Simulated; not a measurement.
# Sr3Hf: what a guessed cell relaxes into

Aim: relax a trial structure of Sr3Hf and see where it ends.

Program: an electronic-structure code. Level of theory: DFT PBE, scalar-relativistic, plane waves, PAW. These are calculated values, not measurements.

### 1 The structure to begin with

It takes space group Pm-3m (No. 221, cubic). The conventional cell has a = 4.667 Å, b = 4.667 Å, c = 4.667 Å, α = 90.00°, β = 90.00°, γ = 90.00°. Sr (site symmetry 4/mmm) has 8 Sr at 3.30 Å and 4 Hf at 3.30 Å as nearest neighbours. Hf (site symmetry m-3m) is surrounded by 12 Sr at 3.30 Å.

As a file:

```cif
data_structure
_symmetry_space_group_name_H-M 'P 1'
_symmetry_Int_Tables_number 1
_cell_length_a 4.6670
_cell_length_b 4.6670
_cell_length_c 4.6670
_cell_angle_alpha 90.000
_cell_angle_beta 90.000
_cell_angle_gamma 90.000
_cell_volume 101.65
loop_
_atom_site_label
_atom_site_type_symbol
_atom_site_fract_x
_atom_site_fract_y
_atom_site_fract_z
_atom_site_occupancy
Sr1 Sr 0.00000 0.50000 0.50000 1
Sr2 Sr 0.50000 0.00000 0.50000 1
Sr3 Sr 0.50000 0.50000 0.00000 1
Hf1 Hf 0.00000 0.00000 0.00000 1
```

A structure generator made this guess: species swapped into a database cell of TbSn3 (Pm-3m, No. 221), with Hf on the Tb sites and Sr on the Sn sites. Lengths come from tabulated atomic sizes and are only a guess.

### 2 The guess as it stands, on a coarse mesh

input.yaml reads:

```yaml
crystal:
  lattice:
    - [4.66695624, 0.0, 0.0]
    - [0.0, 4.66695624, 0.0]
    - [0.0, 0.0, 4.66695624]
  atoms:
    - { symbol: Sr, position: [0.0, 0.5, 0.5] }
    - { symbol: Sr, position: [0.5, 0.0, 0.5] }
    - { symbol: Sr, position: [0.5, 0.5, 0.0] }
    - { symbol: Hf, position: [0.0, 0.0, 0.0] }
basis:
  ecutwfc: 420
kpoints:
  mp_grid: { grid: [4, 4, 4] }
hamiltonian:
  xc: pbe
scf:
  occupations: { method: gaussian, width: 0.1 }
  lower_state_search: "off"
output:
  forces: true
  stress: true
  eigenvalues: true
```

The run is started by

```sh
$ dft run input.yaml --threads 1 --pin off --max-ram 2048MiB --backend cpu --events-out ev --progress --plain --runs-dir out
```

Log, shortened:

```text
Warning: RAYON_NUM_THREADS=1 ignored (pool sized by the plan → 1); use --threads N
[...]
Pseudopotentials: kind: paw
Pseudopotential: Sr, paw, valence charge 10, recommended cutoff 420 eV (normal), Sr.paw
Pseudopotential: Hf, paw, valence charge 26, recommended cutoff 420 eV (normal), Hf.paw
Functional definition: PBE
[...]
Crystal: 4 atoms, lattice volume = 101.649 Å³
Basis set: ecut = 420 eV, 1935 PW (Γ), exchange–correlation on 64×64×64 points (8 copies of the dense FFT grid, shifted against one another)
Bands: 34, of which v1, the nominal top of the filled ones, is band 28 counted from 1 (27 counted from 0)
Symmetry: 48 space group operations
Space group: Pm-3m (ITA 221), of the structure as read, at distance tolerance 4.7e-5 Å
k-points: 10 of 64
[...]
SCF iter   1: F=—  HF=-26348.751837 eV  |F-HF|=—  |Δ(HF+E_count)|=         —  Δρ=4.72e-3  dr2=6.26e-2  ethr=1.77e-3  ⟨swp⟩=7.3  Hψ=1515  notcnv=0
[...]
SCF iter   9: F=-26348.744377 eV  HF=-26348.744377 eV  |F-HF|=1.92e-9  |Δ(HF+E_count)|=   5.79e-8  Δρ=1.48e-6  dr2=3.04e-9  ethr=1.79e-10  ⟨swp⟩=6.2  Hψ=1464  notcnv=0
[...]
SCF converged after 9 iterations
Free energy (F): -26348.744377 eV
[...]
E sigma→0 (E₀):  -26348.722427 eV
Entropy (-TS):   -0.043900 eV (-10.975 meV/atom)
Fermi energy:    13.631632 eV
[...]
--- Forces (eV/Å), atoms counted from 1 ---
  atom   1  Sr     0.00000000     0.00000000     0.00000000
  atom   2  Sr    -0.00000000     0.00000000    -0.00000000
  atom   3  Sr    -0.00000000    -0.00000000     0.00000000
  atom   4  Hf    -0.00000000     0.00000000     0.00000000
[...]
--- Stress (GPa, compression-positive) ---
       19.042801       0.000000      -0.000000
        0.000000      19.042801       0.000000
        0.000000       0.000000      19.042801
  P = ⅓ Tr σ = 19.0428 GPa (190.428 kbar)
--- Band table (eV; the first three rows and the last of 10) ---
[...]
```

Wall time 1.6 s (1 thread of Intel Xeon Platinum 8375C at 2.90GHz (Ice Lake), shared host); peak memory 0.38 GiB.

Read-out: pressure 19.0 GPa, largest force 0.00 eV/Å, gap on this mesh none (metal). A guess like this is first relaxed loosely on the coarse mesh.

### 3 Coarse relaxation

Edit input.yaml of step 2 so:

```diff
@@ -23 +23,6 @@
   eigenvalues: true
+relax:
+  adjacent_minimum: "off"
+  f_tol: 0.04
+  max_steps: 70
+  cell: { stress_tol: 0.4 }
```

The run is started by

```sh
$ dft run input.yaml --threads 1 --pin off --max-ram 2048MiB --backend cpu --events-out ev --progress --plain --runs-dir out
```

Log:

```text
Warning: RAYON_NUM_THREADS=1 ignored (pool sized by the plan → 1); use --threads N
Engine: dft, x86_64-unknown-linux-gnu
[... 4 set-up lines as earlier in the session ...]
  parameter kappa = 0.804
  parameter beta = 0.06672455060314922
  exchange = pbe_x(kappa = kappa, mu = beta*pi^2/3)
  correlation = pbe_c(beta = beta)
Crystal: 4 atoms, lattice volume = 101.649 Å³
Basis set: ecut = 420 eV, 1935 PW (Γ), exchange–correlation on 64×64×64 points (8 copies of the dense FFT grid, shifted against one another)
Bands: 34, of which v1, the nominal top of the filled ones, is band 28 counted from 1 (27 counted from 0)
[... 2 set-up lines as earlier in the session ...]
k-points: 10 of 64
Non-local potential: Sr, projectors of the file, l = 0: 3, l = 1: 2, l = 2: 2
Non-local potential: Hf, projectors of the file, l = 0: 3, l = 1: 2, l = 2: 2, l = 3: 3
PAW form: soft (Blöchl's): semilocal exchange-correlation on the pseudo side does not see the compensation charge
PAW one-centre angular grid: Sr, 110 points (default); XC on 64 Gauss nodes
PAW one-centre angular grid: Hf, 590 points (default); XC on 64 Gauss nodes
Initial density: superposition of atomic densities (neutral atoms: chi_scale 0, normalization atom), corrected by the library's trained network
Initial wavefunctions: pseudopotential atomic-orbital guess
Functional: x = pbe(κ = 0.804, μ = 0.2195149727645171), c = pbe(β = 0.06672455060314922)
SCF iter   1: F=—  HF=-26348.751837 eV  |F-HF|=—  |Δ(HF+E_count)|=         —  Δρ=4.72e-3  dr2=6.26e-2  ethr=1.77e-3  ⟨swp⟩=7.3  Hψ=1515  notcnv=0
preconditioner: auto → Resta (q_TF=auto, 2.470 Å⁻¹)  ε∞=4.4  [insulator: Δε(μ)=0.119 eV  Ē_g=12.975 eV  σ=0.100 eV  W_gap=0.60  n_scr=26 (ndim 8)  ℏωp=23.9 eV  f_vac=0.000  D(μ)=6.97/eV (n_scr^D=80)  ε∞_Penn≈4.4]
SCF iter   2: F=—  HF=-26348.746464 eV  |F-HF|=—  |Δ(HF+E_count)|=   5.37e-3  Δρ=2.98e-3  dr2=1.35e-2  ethr=1.12e-4  ⟨swp⟩=1.5  Hψ=431  notcnv=0
preconditioner: auto → Kerker (q_TF=auto, 2.470 Å⁻¹)  [metal: Δε(μ)=0.041 eV  Ē_g=12.993 eV  σ=0.100 eV  W_gap=0.22  n_scr=26 (ndim 8)  ℏωp=23.9 eV  f_vac=0.000  D(μ)=8.88/eV (n_scr^D=92)]
SCF iter   3: F=—  HF=-26348.745004 eV  |F-HF|=—  |Δ(HF+E_count)|=   1.46e-3  Δρ=1.62e-3  dr2=3.69e-3  ethr=2.42e-5  ⟨swp⟩=2.0  Hψ=381  notcnv=0
SCF iter   4: F=—  HF=-26348.744683 eV  |F-HF|=—  |Δ(HF+E_count)|=   3.21e-4  Δρ=7.33e-4  dr2=7.52e-4  ethr=6.58e-6  ⟨swp⟩=2.0  Hψ=407  notcnv=0
SCF iter   5: F=—  HF=-26348.744403 eV  |F-HF|=—  |Δ(HF+E_count)|=   2.79e-4  Δρ=2.97e-4  dr2=1.29e-4  ethr=1.34e-6  ⟨swp⟩=2.0  Hψ=577  notcnv=0
SCF iter   6: F=—  HF=-26348.744400 eV  |F-HF|=—  |Δ(HF+E_count)|=   3.73e-6  Δρ=1.19e-4  dr2=4.83e-5  ethr=2.30e-7  ⟨swp⟩=2.4  Hψ=484  notcnv=0
SCF iter   7: F=—  HF=-26348.744377 eV  |F-HF|=—  |Δ(HF+E_count)|=   2.28e-5  Δρ=3.79e-5  dr2=2.39e-6  ethr=8.63e-8  ⟨swp⟩=1.5  Hψ=343  notcnv=0
SCF iter   8: F=—  HF=-26348.744377 eV  |F-HF|=—  |Δ(HF+E_count)|=   1.95e-7  Δρ=1.35e-5  dr2=5.65e-7  ethr=4.27e-9  ⟨swp⟩=1.0  Hψ=333  notcnv=0
SCF iter   9: F=-26348.744377 eV  HF=-26348.744377 eV  |F-HF|=1.92e-9  |Δ(HF+E_count)|=   5.79e-8  Δρ=1.48e-6  dr2=3.04e-9  ethr=1.79e-10  ⟨swp⟩=6.2  Hψ=1464  notcnv=0
SCF 1 converged in 9 iterations: F = -26348.744377 eV  dr2 = 3.04e-9
relax step   1: F+E_penalty+E_count = -26348.74437654 eV  Δ(F+E_penalty+E_count) = +0.000e0 eV  max|allowed force component| = 1.509e-29 eV/Å  Δτ_max = 0.0000 Å  P = +19.043 GPa  Ω = 101.649 Å³  (9 SCF iters, dr2 threshold 1.00e-7 eV, accepted)
Crystal: 4 atoms, lattice volume = 117.251 Å³
Basis set: ecut = 420 eV, 2301 PW (Γ), exchange–correlation on 64×64×64 points (8 copies of the dense FFT grid, shifted against one another)
Initial density: handed on by an earlier stage of this run
Initial wavefunctions: those handed on with the density
iter 1 solved again at ethr=2.18e-4 eV; its pass at ethr=3.10e-3 eV (dr2=1.22e-1 eV) is discarded
SCF iter   1: F=—  HF=-26350.188542 eV  |F-HF|=—  |Δ(HF+E_count)|=         —  Δρ=7.10e-3  dr2=1.22e-1  ethr=2.18e-4  ⟨swp⟩=1.0  Hψ=2001  notcnv=0
preconditioner: auto → Kerker (q_TF=auto, 2.412 Å⁻¹)  [metal: Δε(μ)=0.051 eV  Ē_g=13.129 eV  σ=0.100 eV  W_gap=0.27  n_scr=26 (ndim 8)  ℏωp=22.2 eV  f_vac=0.000  D(μ)=10.02/eV (n_scr^D=122)]
SCF iter   2: F=—  HF=-26350.167522 eV  |F-HF|=—  |Δ(HF+E_count)|=   2.10e-2  Δρ=3.18e-3  dr2=1.35e-2  ethr=2.17e-4  ⟨swp⟩=2.2  Hψ=405  notcnv=0
SCF iter   3: F=—  HF=-26350.163121 eV  |F-HF|=—  |Δ(HF+E_count)|=   4.40e-3  Δρ=1.54e-3  dr2=4.25e-3  ethr=2.41e-5  ⟨swp⟩=2.4  Hψ=587  notcnv=0
SCF iter   4: F=—  HF=-26350.161143 eV  |F-HF|=—  |Δ(HF+E_count)|=   1.98e-3  Δρ=6.30e-4  dr2=7.24e-4  ethr=7.58e-6  ⟨swp⟩=2.0  Hψ=623  notcnv=0
SCF iter   5: F=—  HF=-26350.161056 eV  |F-HF|=—  |Δ(HF+E_count)|=   8.67e-5  Δρ=2.11e-4  dr2=7.40e-5  ethr=1.29e-6  ⟨swp⟩=2.0  Hψ=617  notcnv=0
SCF iter   6: F=—  HF=-26350.161169 eV  |F-HF|=—  |Δ(HF+E_count)|=   1.13e-4  Δρ=5.92e-5  dr2=3.57e-6  ethr=1.32e-7  ⟨swp⟩=2.0  Hψ=587  notcnv=0
SCF iter   7: F=-26350.161169 eV  HF=-26350.161170 eV  |F-HF|=1.11e-7  |Δ(HF+E_count)|=   2.65e-7  Δρ=1.12e-5  dr2=2.65e-7  ethr=7.14e-10  ⟨swp⟩=6.9  Hψ=2109  notcnv=0
SCF 2 converged in 7 iterations: F = -26350.161169 eV  dr2 = 2.65e-7
relax step   2: F+E_penalty+E_count = -26350.16116949 eV  Δ(F+E_penalty+E_count) = -1.417e0 eV  max|allowed force component| = 2.777e-30 eV/Å  Δτ_max = 0.0000 Å  P = +10.846 GPa  Ω = 117.251 Å³  energy of the carried Pulay correction = -8.936e-4 eV  (7 SCF iters, dr2 threshold 4.00e-7 eV, accepted)
Crystal: 4 atoms, lattice volume = 134.374 Å³
Basis set: ecut = 420 eV, 2601 PW (Γ), exchange–correlation on 64×64×64 points (8 copies of the dense FFT grid, shifted against one another)
iter 1 solved again at ethr=1.69e-4 eV; its pass at ethr=3.10e-3 eV (dr2=9.44e-2 eV) is discarded
SCF iter   1: F=—  HF=-26351.028886 eV  |F-HF|=—  |Δ(HF+E_count)|=         —  Δρ=5.44e-3  dr2=1.01e-1  ethr=1.69e-4  ⟨swp⟩=2.0  Hψ=1807  notcnv=0
preconditioner: auto → Kerker (q_TF=auto, 2.358 Å⁻¹)  [metal: Δε(μ)=0.005 eV  Ē_g=13.038 eV  σ=0.100 eV  W_gap=0.03  n_scr=26 (ndim 8)  ℏωp=20.8 eV  f_vac=0.000  D(μ)=11.97/eV (n_scr^D=146)]
SCF iter   2: F=—  HF=-26351.013790 eV  |F-HF|=—  |Δ(HF+E_count)|=   1.51e-2  Δρ=2.26e-3  dr2=7.05e-3  ethr=1.69e-4  ⟨swp⟩=2.0  Hψ=374  notcnv=0
SCF iter   3: F=—  HF=-26351.012186 eV  |F-HF|=—  |Δ(HF+E_count)|=   1.60e-3  Δρ=1.13e-3  dr2=2.13e-3  ethr=1.26e-5  ⟨swp⟩=2.8  Hψ=657  notcnv=0
SCF iter   4: F=—  HF=-26351.011174 eV  |F-HF|=—  |Δ(HF+E_count)|=   1.01e-3  Δρ=5.31e-4  dr2=3.77e-4  ethr=3.80e-6  ⟨swp⟩=2.0  Hψ=622  notcnv=0
SCF iter   5: F=—  HF=-26351.011380 eV  |F-HF|=—  |Δ(HF+E_count)|=   2.06e-4  Δρ=1.29e-4  dr2=2.59e-5  ethr=6.73e-7  ⟨swp⟩=2.0  Hψ=623  notcnv=0
SCF iter   6: F=—  HF=-26351.011377 eV  |F-HF|=—  |Δ(HF+E_count)|=   3.34e-6  Δρ=4.60e-5  dr2=4.97e-6  ethr=4.62e-8  ⟨swp⟩=2.4  Hψ=613  notcnv=0
SCF iter   7: F=-26351.011377 eV  HF=-26351.011377 eV  |F-HF|=4.07e-9  |Δ(HF+E_count)|=   3.86e-8  Δρ=8.86e-6  dr2=1.28e-7  ethr=7.14e-10  ⟨swp⟩=6.5  Hψ=1901  notcnv=0
SCF 3 converged in 7 iterations: F = -26351.011377 eV  dr2 = 1.28e-7
relax step   3: F+E_penalty+E_count = -26351.01137672 eV  Δ(F+E_penalty+E_count) = -8.502e-1 eV  max|allowed force component| = 2.268e-29 eV/Å  Δτ_max = 0.0000 Å  P = +5.414 GPa  Ω = 134.374 Å³  energy of the carried Pulay correction = -1.740e-3 eV  (7 SCF iters, dr2 threshold 4.00e-7 eV, accepted)
[... 12 lines left out ...]
relax step   4: F+E_penalty+E_count = -26351.37760388 eV  Δ(F+E_penalty+E_count) = -3.662e-1 eV  max|allowed force component| = 5.325e-30 eV/Å  Δτ_max = 0.0000 Å  P = +1.237 GPa  Ω = 152.674 Å³  energy of the carried Pulay correction = -2.520e-3 eV  (7 SCF iters, dr2 threshold 4.00e-7 eV, accepted)
[... 11 lines left out ...]
relax step   5: F+E_penalty+E_count = -26351.40257890 eV  Δ(F+E_penalty+E_count) = -2.498e-2 eV  max|allowed force component| = 7.198e-30 eV/Å  Δτ_max = 0.0000 Å  P = +0.043 GPa  Ω = 159.081 Å³  energy of the carried Pulay correction = -2.769e-3 eV  (6 SCF iters, dr2 threshold 4.00e-7 eV, accepted)
[... 12 lines left out ...]
relax step   6: F+E_penalty+E_count = -26351.44753885 eV  Δ(F+E_penalty+E_count) = -4.496e-2 eV  max|allowed force component| = 3.427e-30 eV/Å  Δτ_max = 0.0000 Å  P = +0.622 GPa  Ω = 159.081 Å³  stress off target by 6.22e-1 GPa  SCF on the basis re-selected at this cell (its energy is not comparable with the rows above)  (7 SCF iters)
[... 12 lines left out ...]
relax step   7: F+E_penalty+E_count = -26351.45577949 eV  Δ(F+E_penalty+E_count) = -8.241e-3 eV  max|allowed force component| = 3.685e-29 eV/Å  Δτ_max = 0.0000 Å  P = +0.152 GPa  Ω = 162.586 Å³  energy of the carried Pulay correction = -1.434e-4 eV  (6 SCF iters, dr2 threshold 4.00e-7 eV, accepted)
iter 1 solved again at ethr=7.13e-7 eV; its pass at ethr=3.10e-3 eV (dr2=3.99e-4 eV) is discarded
SCF iter   1: F=—  HF=-26351.455928 eV  |F-HF|=—  |Δ(HF+E_count)|=         —  Δρ=1.59e-5  dr2=2.30e-7  ethr=7.13e-7  ⟨swp⟩=3.3  Hψ=2505  notcnv=0
eigensolver tolerance schedule: the retry pair's looser diagonalisation over-reported the residual by 1732.04 of it (diagonalisation noise at 0.66 of the residual, at the tolerance the schedule requests for it); recorded, not acted on — ethr = c·dr2/N_el stays at c = 1.0e-1
preconditioner: auto → Kerker (q_TF=auto, 2.284 Å⁻¹)  [metal: Δε(μ)=0.057 eV  Ē_g=12.978 eV  σ=0.100 eV  W_gap=0.29  n_scr=26 (ndim 8)  ℏωp=18.9 eV  f_vac=0.000  D(μ)=10.47/eV (n_scr^D=92)]
SCF iter   2: F=—  HF=-26351.455925 eV  |F-HF|=—  |Δ(HF+E_count)|=   3.86e-6  Δρ=1.13e-5  dr2=1.64e-7  ethr=4.11e-10  ⟨swp⟩=3.0  Hψ=862  notcnv=0
SCF iter   3: F=—  HF=-26351.455925 eV  |F-HF|=—  |Δ(HF+E_count)|=   8.91e-9  Δρ=6.11e-6  dr2=4.15e-8  ethr=2.93e-10  ⟨swp⟩=2.0  Hψ=462  notcnv=0
SCF iter   4: F=—  HF=-26351.455925 eV  |F-HF|=—  |Δ(HF+E_count)|=   6.21e-9  Δρ=2.21e-6  dr2=1.04e-8  ethr=7.41e-11  ⟨swp⟩=2.3  Hψ=501  notcnv=0
SCF iter   5: F=-26351.455925 eV  HF=-26351.455925 eV  |F-HF|=1.93e-10  |Δ(HF+E_count)|=  4.22e-10  Δρ=6.24e-7  dr2=8.26e-10  ethr=4.57e-12  ⟨swp⟩=4.6  Hψ=1454  notcnv=0
SCF 8 converged in 5 iterations: F = -26351.455925 eV  dr2 = 8.26e-10
relax step   8: F+E_penalty+E_count = -26351.45592454 eV  Δ(F+E_penalty+E_count) = -1.451e-4 eV  max|allowed force component| = 2.547e-29 eV/Å  Δτ_max = 0.0000 Å  P = +0.152 GPa  Ω = 162.586 Å³  stress off target by 1.52e-1 GPa  SCF on the basis re-selected at this cell (its energy is not comparable with the rows above)  (5 SCF iters)
basis re-selected at this cell: Δ(F+E_penalty+E_count) = -1.451e-4 eV, ΔP = -0.000 GPa vs the last step (what re-selecting the basis moved, of the pressure what is left beyond the Pulay correction that the steps carried, after the strain that the cell walked since its last selection, with what the two solves' SCF thresholds leave and, on support functions, any second-order correction that the steps lacked; it is no measure of the basis error at this ecutwfc). This SCF's stress stands 1.52e-1 GPa from its target on what of the cell is left free (relax.cell.stress_tol is 4.00e-1 GPa) and its largest allowed force component is 2.55e-29 eV/Å (relax.f_tol is 4.00e-2 eV/Å): within both
SCF converged after 5 iterations
Free energy (F): -26351.455925 eV
Harris-Foulkes:  -26351.455925 eV  (|F-HF|=1.93e-10)
Internal energy: -26351.403558 eV  (E = F + TS)
E sigma→0 (E₀):  -26351.429741 eV
Entropy (-TS):   -0.052366 eV (-13.092 meV/atom)
Fermi energy:    7.924159 eV
--- Per-component energies (eV) ---
  E_band       = -602.986085
  E_kinetic    = 1150.369143
  E_local      = -9780.051013  (includes V_loc(G=0)·N_el)
  E_nonlocal   = -637.147475
  E_hartree    = 4052.126523
  E_xc         = -813.549960
  E_vxc        = -743.628429  (∫ρ·V_xc dr)
  E_paw        = -15010.343104  (= ΣΔE_a)
  E_vpaw       = 1303.216716  (= ΣTr[D̂ρ^β])
  E_aug_tail   = -0.000005  (compensation charges beyond the density's cutoff)
  E_ewald      = -5312.807668
  E_smearing   = -0.052366  (= −TS)
  E_closure    = 0.000000  (closes the sum)
  Σ components = -26351.455925   (vs F -26351.455925, Δ=0.00e0)
--- Forces (eV/Å), atoms counted from 1 ---
  atom   1  Sr     0.00000000    -0.00000000    -0.00000000
  atom   2  Sr    -0.00000000     0.00000000     0.00000000
  atom   3  Sr     0.00000000     0.00000000    -0.00000000
  atom   4  Hf    -0.00000000     0.00000000     0.00000000
  max |Σ_I F_I| component: 3.27e-29 eV/Å
--- Stress (GPa, compression-positive) ---
        0.151567       0.000000       0.000000
        0.000000       0.151567      -0.000000
        0.000000      -0.000000       0.151567
  P = ⅓ Tr σ = 0.1516 GPa (1.516 kbar)
--- Band table (eV; the first three rows and the last of 10) ---
  k-point 0: bands = ["-55.2049", "-27.8349", "-27.7799", "-27.7799", "-23.7836", "-23.7836", "-23.7836", "-10.0552", "-10.0552", "-10.0552", "-9.7739", "-9.7739", "-9.7739", "-9.6904", "-9.6904", "-9.6904", "-5.1822", "-5.1822", "-5.1822", "-5.1807", "-5.1807", "-5.1807", "-5.1782", "3.4968", "6.6367", "6.8447", "6.8447", "7.6475", "7.6475", "7.6475", "9.5747", "9.5747", "9.5747", "10.1385"]
  k-point 1: bands = ["-55.2049", "-27.8279", "-27.7869", "-27.7799", "-23.7836", "-23.7835", "-23.7835", "-10.0288", "-10.0288", "-10.0108", "-9.7859", "-9.7859", "-9.7782", "-9.7492", "-9.7072", "-9.7072", "-5.1824", "-5.1822", "-5.1822", "-5.1809", "-5.1807", "-5.1807", "-5.1782", "3.9092", "6.4110", "7.1329", "7.1370", "7.8254", "7.8254", "7.8266", "9.0503", "9.1517", "9.1517", "9.7452"]
  k-point 2: bands = ["-55.2049", "-27.8167", "-27.7982", "-27.7798", "-23.7836", "-23.7835", "-23.7835", "-9.9953", "-9.9953", "-9.9200", "-9.8543", "-9.8081", "-9.8081", "-9.7824", "-9.7208", "-9.7208", "-5.1825", "-5.1822", "-5.1822", "-5.1810", "-5.1808", "-5.1808", "-5.1782", "4.7060", "5.5391", "7.4952", "7.8306", "8.0913", "8.1668", "8.1668", "8.6313", "8.6313", "8.7413", "9.2878"]
  k-point 9: bands = ["-55.2049", "-27.7979", "-27.7979", "-27.7979", "-23.7840", "-23.7840", "-23.7840", "-10.2313", "-9.9706", "-9.9706", "-9.9706", "-9.7539", "-9.7539", "-9.6537", "-9.6537", "-9.6537", "-5.1824", "-5.1824", "-5.1824", "-5.1807", "-5.1807", "-5.1807", "-5.1782", "5.3708", "6.6534", "6.6534", "6.6534", "8.2886", "8.2886", "8.2886", "8.7261", "8.8917", "8.8917", "9.7048"]
--- Relaxed structure (6 steps of the walk, 6 accepted, 2 SCFs on fresh bases) ---
  F+E_penalty+E_count = -26351.45592454 eV   max|allowed force component| = 2.547e-29 eV/Å   (the final SCF, on the basis selected at the relaxed cell)
  cell:  # Å, volume = 162.5860 Å³
    - [5.457927259758054, -2.5358077601098604e-33, -3.3382785702712086e-33]
    - [-3.562970397116386e-33, 5.457927259758054, 5.135813185032628e-34]
    - [-5.9061851627875235e-33, 5.135813185032628e-34, 5.457927259758054]
  atoms:
    - { symbol: Sr, position: [2.9553452701053612e-36, 0.49999999999999994, 0.49999999999999994] }
    - { symbol: Sr, position: [0.49999999999999994, -1.0478042321754354e-36, 0.49999999999999994] }
    - { symbol: Sr, position: [0.49999999999999994, 0.49999999999999994, 8.597368058339356e-37] }
    - { symbol: Hf, position: [-1.8108206473049577e-35, 5.8300902146459664e-36, -8.597368058485739e-37] }
```

It took 15 s on 1 thread of Intel Xeon Platinum 8375C at 2.90GHz (Ice Lake), shared host; peak memory 0.45 GiB.

Step by step:

```csv
step,energy from step 1 (eV/cell),largest force component (eV/Å),pressure (GPa),volume (Å³)
1,0.0000,0.0000,19.04,101.65
2,-1.4168,0.0000,10.85,117.25
3,-2.2670,0.0000,5.41,134.37
4,-2.6332,0.0000,1.24,152.67
5,-2.6582,0.0000,0.04,159.08
6,-2.7032,0.0000,0.62,159.08
7,-2.7114,0.0000,0.15,162.59
8,-2.7115,0.0000,0.15,162.59
```

Step 1 is the start. Steps 6, 8 each repeat the geometry before them on a plane-wave basis chosen anew, so the energy can jump there without any move.

|  | before | after | change |
| --- | --- | --- | --- |
| a (Å) | 4.667 | 5.458 | +16.9 % |
| b (Å) | 4.667 | 5.458 | +16.9 % |
| c (Å) | 4.667 | 5.458 | +16.9 % |
| volume (Å³/atom) | 25.41 | 40.65 | +59.9 % |
| shortest distance (Å) | 3.300 | 3.859 | +16.9 % |
| space group (0.01 Å) | Pm-3m | Pm-3m | same |

Forces and stress were held to the start's 48 operations: a distortion of lower symmetry was not tested.

(Continued in part 2 of 2.)
